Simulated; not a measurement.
Consider vertical energies of changing the electron count of CH5FSSi, SMILES F[SiH2]CS (the Python package of the program (0.2.0)).

`ip_ch5fssi.py`:
```python
"""Vertical ionisation energy of CH5FSSi."""

import dft as az


def energy_of(molecule, charge=0, unpaired=0):
    calc = (
        molecule.calculation()
        .basis(gaussian="6-31G*")
        .functional("R2SCAN0")
    )
    if charge:
        calc = calc.charge(charge)
    if unpaired:
        calc = calc.spin("collinear", total=unpaired)
    return calc.run(threads=1, backend="cpu").report["free_energy_ev"]

geometry_ang = [
    ("F", (-1.1365, 0.9768, -1.2143)),
    ("Si", (0.2899, 0.8078, -0.6367)),
    ("C", (0.2967, -0.7719, 0.3027)),
    ("S", (-0.7632, -0.7052, 1.7053)),
    ("H", (1.2478, 0.7434, -1.793)),
    ("H", (0.6486, 1.9981, 0.2058)),
    ("H", (1.3563, -0.9624, 0.7206)),
    ("H", (0.0985, -1.6025, -0.329)),
    ("H", (-1.9496, -0.5306, 1.0216)),
]
molecule = az.Crystal.molecule()
for symbol, xyz in geometry_ang:
    molecule = molecule.atom(symbol, xyz)

# delta-SCF style differences, no relaxation
parent = energy_of(molecule, 0, 0)
cation = energy_of(molecule, 1, 1)
print(f"E(N)   = {parent:.5f} eV")
print(f"E(N-1) = {cation:.5f} eV  (1 unpaired)")
print(f"vertical ionisation energy {cation - parent:.3f} eV")
```

What does it cost to change the electron count at this fixed geometry?

At this unrelaxed geometry removing an electron costs 9.15 eV.

The run itself:

Output of `python ip_ch5fssi.py`:
```text
E(N)   = -22544.65785 eV
E(N-1) = -22535.50379 eV  (1 unpaired)
vertical ionisation energy 9.154 eV
```

Notes:
- Total energies depend on the basis set; only differences at equal settings carry meaning.
- The geometry is a force-field or estimated start, not a minimum of this method, and the basis set is short of its limit. All parts are taken at fixed geometry, without zero-point energy. At an unrelaxed start these energies can be a whole eV from those at the minimum, and a small affinity can change sign.
- The whole script took 12 s on 1 thread of Arm Neoverse V2, on a shared host, peak memory 0.31 GiB.
